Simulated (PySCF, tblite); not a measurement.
**C5H11GeO radical: geometry, infrared bands and EPR parameters**

What infrared bands and EPR parameters should C5H11GeO radical (`C[C@H]1C[CH2][GeH][CH2]O1`) show?

Computed with tblite 0.8.0 and PySCF 2.14.0, with density-fitted response routines of our own, on a single molecule in the gas phase. Atoms count from 0, in the outputs and in this text.

## 1. Starting geometry

18 atoms, charge 0, multiplicity 2; geometry from: force field or distance geometry start.

Bonds of the start (Å): C0–C1 1.53, C1–C2 1.53, C2–C3 1.53, C3–Ge4 1.95, Ge4–C5 1.94, C5–O6 1.42, O6–C1 1.42, C0–H7 1.12, C0–H8 1.11, C0–H9 1.11, C1–H10 1.13, C2–H11 1.10, C2–H12 1.11, C3–H13 1.10, C3–H14 1.12, Ge4–H15 1.55, C5–H16 1.12, C5–H17 1.11.

## 2. Geometry optimisation with GFN2-xTB

What the job is given:

```
{"job": {"kind": "relax", "xc": "GFN2-xTB", "basis": "xTB"}, "charge": 0, "multiplicity": 2}
C      2.050100    -0.321200    -0.954800
C      0.774500    -0.261300    -0.103100
C      0.134100     1.128700    -0.201700
C     -0.961600     1.356900     0.843400
Ge    -2.238600    -0.111600     0.792900
C     -1.059400    -1.615600     0.438300
O     -0.108300    -1.271700    -0.557500
H      2.787500     0.438100    -0.600100
H      2.509900    -1.328300    -0.878200
H      1.790300    -0.119200    -2.014300
H      1.103100    -0.447200     0.957100
H      0.891300     1.919900    -0.067900
H     -0.320900     1.259500    -1.208600
H     -1.482000     2.309400     0.666000
H     -0.504400     1.386000     1.864700
H     -3.144600     0.091400    -0.444600
H     -0.558000    -1.941300     1.384200
H     -1.671700    -2.466100     0.072600
```

On the command line:

```console
$ OMP_NUM_THREADS=1 python probes_run.py task.json out
```

One launch serves the whole session: the jobs run in the order shown.

The program printed:

```text
step      E/eV     max force
  0    -605.35975    1.774
  1    -605.49444    1.197
  2    -605.56403    0.602
  3    -605.58968    0.426
  4    -605.61531    0.297
  5    -605.62548    0.272
  6    -605.63438    0.289
  7    -605.64091    0.231
  8    -605.64664    0.170
  9    -605.65120    0.147
 10    -605.65513    0.160
 11    -605.65872    0.166
 12    -605.66265    0.176
 13    -605.66696    0.161
 14    -605.67093    0.127
 15    -605.67400    0.115
 16    -605.67654    0.155
 17    -605.67903    0.150
 18    -605.68159    0.105
 19    -605.68391    0.099
 20    -605.68587    0.095
 21    -605.68762    0.113
 22    -605.68920    0.097
 23    -605.69050    0.087
 24    -605.69160    0.069
 25    -605.69261    0.065
 26    -605.69349    0.071
 27    -605.69419    0.054
 28    -605.69480    0.061
 29    -605.69547    0.069
 30    -605.69625    0.065
 31    -605.69696    0.061
 32    -605.69751    0.058
 33    -605.69803    0.061
 34    -605.69870    0.067
 35    -605.69963    0.085
 36    -605.70084    0.094
 37    -605.70229    0.106
 38    -605.70396    0.102
 39    -605.70572    0.113
 40    -605.70719    0.097
 41    -605.70813    0.066
 42    -605.70874    0.062
 43    -605.70921    0.047
 44    -605.70956    0.046
 45    -605.70982    0.030
 46    -605.71005    0.030
 47    -605.71030    0.037
 48    -605.71056    0.045
 49    -605.71078    0.043
 50    -605.71095    0.025
 51    -605.71110    0.025
 52    -605.71125    0.036
 53    -605.71140    0.032
 54    -605.71152    0.024
 55    -605.71162    0.020
 56    -605.71172    0.029
 57    -605.71182    0.027
 58    -605.71193    0.023
 59    -605.71203    0.022
 60    -605.71212    0.021
 61    -605.71219    0.024
 62    -605.71224    0.016
 63    -605.71229    0.016
 64    -605.71233    0.015
 65    -605.71237    0.015
 66    -605.71241    0.014
 67    -605.71244    0.012
 68    -605.71249    0.015
 69    -605.71254    0.019
 70    -605.71259    0.020
 71    -605.71263    0.013
 72    -605.71265    0.009
```

Hardware: 1 thread of Arm Neoverse V2, shared host.

Along the way: (not every step is listed)

| step | energy from step 0 (eV) | largest force (eV/Å) |
| --- | --- | --- |
| 0 | 0.0000 | 1.7742 |
| 1 | -0.1347 | 1.1973 |
| 2 | -0.2043 | 0.6019 |
| 3 | -0.2299 | 0.4259 |
| 4 | -0.2556 | 0.2972 |
| 5 | -0.2657 | 0.2717 |
| 6 | -0.2746 | 0.2894 |
| 7 | -0.2812 | 0.2310 |
| 8 | -0.2869 | 0.1698 |
| 13 | -0.3072 | 0.1606 |
| 18 | -0.3218 | 0.1049 |
| 23 | -0.3308 | 0.0873 |
| 28 | -0.3351 | 0.0612 |
| 33 | -0.3383 | 0.0609 |
| 38 | -0.3442 | 0.1024 |
| 43 | -0.3495 | 0.0467 |
| 48 | -0.3508 | 0.0454 |
| 53 | -0.3517 | 0.0318 |
| 58 | -0.3522 | 0.0232 |
| 63 | -0.3525 | 0.0161 |
| 67 | -0.3527 | 0.0121 |
| 68 | -0.3527 | 0.0146 |
| 69 | -0.3528 | 0.0188 |
| 70 | -0.3528 | 0.0205 |
| 71 | -0.3529 | 0.0135 |
| 72 | -0.3529 | 0.0088 |

Close pairs (by a distance rule), those that changed most:

| bond | before (Å) | after (Å) | change (Å) |
| --- | --- | --- | --- |
| Ge4–C5 | 1.944 | 2.061 | +0.118 |
| C3–Ge4 | 1.947 | 2.028 | +0.081 |
| C0–H7 | 1.116 | 1.086 | -0.030 |
| Ge4–H15 | 1.547 | 1.577 | +0.030 |
| C5–O6 | 1.419 | 1.391 | -0.028 |
| C3–H14 | 1.119 | 1.093 | -0.026 |
| C5–H16 | 1.119 | 1.094 | -0.025 |
| C0–H8 | 1.110 | 1.087 | -0.023 |

The end geometry stands in the next job.

## 3. Harmonic vibrations with GFN2-xTB

What the job is given:

```
{"job": {"kind": "ir", "xc": "GFN2-xTB", "basis": "xTB"}, "charge": 0, "multiplicity": 2}
C      1.944235    -0.330377    -1.020033
C      0.755637    -0.221346    -0.068024
C      0.117915     1.167707    -0.142205
C     -0.974760     1.351633     0.904941
Ge    -2.375646    -0.091738     0.645930
C     -1.040301    -1.658701     0.543313
O     -0.168371    -1.225634    -0.450074
H      2.712098     0.388329    -0.748189
H      2.364555    -1.331800    -0.978706
H      1.614194    -0.136906    -2.037095
H      1.088941    -0.415269     0.964994
H      0.895414     1.928661    -0.015153
H     -0.309138     1.282796    -1.141040
H     -1.394782     2.355887     0.822903
H     -0.552044     1.261356     1.909144
H     -2.653495     0.089715    -0.895759
H     -0.536466    -1.826019     1.500236
H     -1.496745    -2.581977     0.193161
```

The program printed:

```text
mode    cm-1     km/mol
  1      85.4      0.07
  2     164.2      6.76
  3     181.4      0.81
  4     215.8      1.20
  5     244.6      3.10
  6     321.0      3.17
  7     373.0      3.62
  8     457.4      9.06
  9     464.6      3.32
 10     513.6     38.40
 11     516.4      2.27
 12     557.8     44.22
 13     605.2     25.81
 14     723.7     89.86
 15     748.8     72.88
 16     848.5     10.73
 17     918.3     12.01
 18     922.5      3.73
 19    1019.9     10.16
 20    1050.6      2.46
 21    1066.6     68.16
 22    1095.2    150.02
 23    1122.2      4.22
 24    1161.9     29.71
 25    1168.2     26.42
 26    1174.1     10.99
 27    1210.8     43.96
 28    1250.6      2.07
 29    1286.2      5.83
 30    1329.9     12.61
 31    1345.9     11.29
 32    1399.2      7.72
 33    1418.5      0.54
 34    1459.2      0.39
 35    1471.6      6.26
 36    1477.7      5.14
 37    1493.4      3.59
 38    1575.8    699.68
 39    2838.2     60.82
 40    2891.0     50.53
 41    2923.3     56.98
 42    2935.6     61.51
 43    2958.6     51.82
 44    2973.7     34.46
 45    2987.8     25.65
 46    3043.9     24.22
 47    3046.3     23.76
 48    3050.6     19.76
```

Hardware: 1 thread of Arm Neoverse V2, shared host.

Which atoms move in the most intense modes:

| cm⁻¹ | km/mol | atoms |
| --- | --- | --- |
| 724 | 89.9 | H15 24 %, H17 22 %, H16 18 %, C5 16 % |
| 749 | 72.9 | H13 21 %, C3 21 %, H14 17 % |
| 1067 | 68.2 | C5 24 %, O6 22 %, C1 13 % |
| 1095 | 150.0 | O6 23 %, C1 23 %, C5 15 % |
| 1576 | 699.7 | H15 98 % |
| 2838 | 60.8 | H10 93 % |
| 2923 | 57.0 | H11 89 % |
| 2936 | 61.5 | H14 79 % |

## 4. EPR parameters: B3LYP/def2-TZVP-core+pcH-1

Settings changed since step 3:

```diff
@@ -1,2 +1,2 @@
-{"job": {"kind": "ir", "xc": "GFN2-xTB", "basis": "xTB"}, "charge": 0, "multiplicity": 2}
+{"job": {"kind": "epr", "basis": "pcH-1"}, "charge": 0, "multiplicity": 2}
 C      1.944235    -0.330377    -1.020033
```

With the program's defaults for keys left out, this is: UKS B3LYP, def2-TZVP-core on Ge, pcH-1 on C H O, non-relativistic, mean-field spin-orbit, GIAO.

The program printed:

```text
UKS, coarse grid
  cycle   1  E = -2349.24728605  |g| = 1.39e+00
  cycle   2  E = -2348.76375520  |g| = 1.38e+00
  cycle   3  E = -2349.20359357  |g| = 7.27e-01
  cycle   4  E = -2349.40103505  |g| = 1.62e-01
  cycle   5  E = -2349.40650898  |g| = 7.68e-02
  cycle   6  E = -2349.40862785  |g| = 1.65e-02
  cycle   7  E = -2349.40876834  |g| = 5.20e-03
  cycle   8  E = -2349.40878115  |g| = 1.85e-03
  cycle   9  E = -2349.40878415  |g| = 1.14e-03
  cycle  10  E = -2349.40878554  |g| = 3.81e-04
UKS, final grid
  cycle   1  E = -2349.40872921  |g| = 4.64e-04
  cycle   2  E = -2349.40872901  |g| = 9.01e-04
  cycle   3  E = -2349.40872930  |g| = 4.79e-05
  cycle   4  E = -2349.40872930  |g| = 4.88e-05
  cycle   5  E = -2349.40872930  |g| = 1.08e-05
E = -2349.40872930 Eh   <S^2> = 0.7524 (exact 0.7500)
g shifts (ppm)      1          2          3
  rmc          -180       -180       -180
  gc              5         -4          8
  oz_so          63       6321      28389
  total        -113       6137      28218
hyperfine (MHz)  atom isotope    a_iso     a_fc   dipolar eigenvalues
    0   13C       5.69       5.70     -0.51     -0.44      0.96
    1   13C      -2.75      -2.76     -0.81     -0.16      0.97
    2   13C       3.74       3.65     -3.46     -2.74      6.20
    3   13C      21.85      21.57     -5.59     -5.21     10.80
    4  73Ge    -169.18    -171.47    -59.75     28.83     30.91
    5   13C      59.11      59.04    -11.90    -11.75     23.65
    6   17O     -16.65     -16.49    -40.06     19.54     20.52
    7    1H       0.20       0.20     -0.81     -0.50      1.31
    8    1H      -0.37      -0.37     -1.11     -0.81      1.92
    9    1H      -0.22      -0.21     -0.95     -0.83      1.78
   10    1H       1.43       1.42     -1.82     -0.95      2.77
   11    1H      10.20      10.21     -2.50     -0.62      3.12
   12    1H       0.37       0.34     -2.29     -0.65      2.93
   13    1H       0.12       0.10     -4.23     -1.95      6.18
   14    1H      -3.63      -3.69     -3.70     -1.45      5.15
   15    1H     102.87     102.71     -6.03     -0.42      6.46
   16    1H       2.59       2.58     -5.55     -1.48      7.03
   17    1H      -4.29      -4.27     -5.57     -1.86      7.43
```

Wall time 4.1 min (1 thread of Arm Neoverse V2, shared host); peak memory 1.4 GiB.

Principal g values 2.00221, 2.00846, 2.03054; g(iso) = 2.01373, against 2.00232 for a free electron.

Mean a(iso) over the nuclei that a row names, and the largest dipolar term of the row (other rows stand at the frozen geometry):

| nuclei | isotope | a(iso) (MHz) | a(iso) (G, at g = 2.0023) | largest dipolar term (MHz) |
| --- | --- | --- | --- | --- |
| Ge4 | 73Ge | -169.2 | -60.4 | -59.7 |
| H15 | 1H | 102.9 | 36.7 | 6.5 |
| C5 | 13C | 59.1 | 21.1 | 23.7 |
| C3 | 13C | 21.8 | 7.8 | 10.8 |
| O6 | 17O | -16.6 | -5.9 | -40.1 |
| H11 | 1H | 10.2 | 3.6 | 3.1 |
| C0 | 13C | 5.7 | 2.0 | 1.0 |
| H17 | 1H | -4.3 | -1.5 | 7.4 |
| C2 | 13C | 3.7 | 1.3 | 6.2 |
| H14 | 1H | -3.6 | -1.3 | 5.1 |
| C1 | 13C | -2.8 | -1.0 | 1.0 |
| H16 | 1H | 2.6 | 0.9 | 7.0 |
| H10 | 1H | 1.4 | 0.5 | 2.8 |
| H12 | 1H | 0.4 | 0.1 | 2.9 |

Mulliken spin populations:

C0 0.00; C1 -0.01; C2 0.02; C3 0.04; Ge4 0.70; C5 0.11; O6 0.09; H7 0.00; H8 0.00; H9 0.00; H10 0.00; H11 0.00; H12 0.00; H13 0.00; H14 0.00; H15 0.05; H16 0.00; H17 0.00

In first order the couplings over 0.8 MHz of 1H give 64 distinct lines over 44.6 G, if the averaged nuclei exchange fast; the same motion can average rows kept apart here too.

Orbitals, density, ELF and potential are computed afterwards from the orbital file.

ELF in a plane through or near 9 of the atoms.

Ten even steps from ' ' (0.00) to '@' (1.00):
```
                                                        
                                                        
                              ....::                    
                            ..##%%@@%%==                
                            ::%%@@@@@@**                
          ..::--      ....  ::%%@@@@%%==                
        ==@@@@@@++    ++##**==::--==**==::--==++==..    
      ..##@@@@@@@@--  --######++::**%%##++**%%@@%%**::  
        ==%%@@@@%%**++==**%%++::==**--::::--##@@@@%%**  
        ..==**--==++@@::--==::    ::..==++::++@@@@@@**  
        ==%%@@%%==**%%====%%==..::**--....--**@@@@%%++  
      ..%%@@@@@@##--..++%%++++%%##**%%%%++++++####++..  
        **@@@@%%::  ::##%%::--@@**--****--........      
          ::::    ..@@@@@@@@++==++@@@@@@##..            
                  ::@@@@@@%%..  ==@@@@@@@@--            
                    ++%%##--    ::%%@@@@##..            
                      ....        ::++==..              
                                                        
                                                        
                                                        
```
The map spans 10.7 Å across and 10.6 Å up, centred on the molecule. Atoms in the plane (x, y in Å): C0 (-2.2, 0.2), C1 (-0.7, 0.2), C2 (-0.1, -1.2), C3 (1.4, -1.3), C5 (1.0, 1.7), H7 (-2.7, -0.6), H8 (-2.7, 1.1), H11 (-0.7, -2.0), H13 (1.8, -2.2).

On the surface of density 0.002 e/bohr³ the electrostatic potential runs from -1.27 V near O6 to 0.76 V near H16.

The spin density lies nearest to Ge4 60 %; O6 10 %; C5 10 %; H15 8 %.

## 5. Summary of results

| quantity | value |
| --- | --- |
| strongest single infrared mode (GFN2-xTB) | 1576 cm⁻¹, 700 km/mol |
| zero-point energy (GFN2-xTB) | 91.6 kcal/mol |
| g(iso) (B3LYP) | 2.01373 |
| ⟨S²⟩ | 0.752 (exact 0.75) |
| largest a(iso) (averaged by class) | 73Ge on Ge4, -169.2 MHz |
| potential on the surface of density 0.002 e/bohr³, 1st and 99th percentile | -1.27 V and 0.76 V |

What this shows: Over 72 steps the energy fell by 0.353 eV; of the close pairs, Ge4–C5 changed most, 1.944 to 2.061 Å. All 48 modes are real, so the xTB geometry is a minimum. The strongest single mode, at 1576 cm⁻¹, moves mainly H15. Unscaled tight-binding wavenumbers are off by several per cent, some by more. Its intensities can rank the bands wrongly. Ge4 carries the largest spin population, 0.70 e. The isotropic g lies 11.4 ppt above the free-electron value. The hyperfine terms hold no scalar relativity, which the heavier nuclei need.
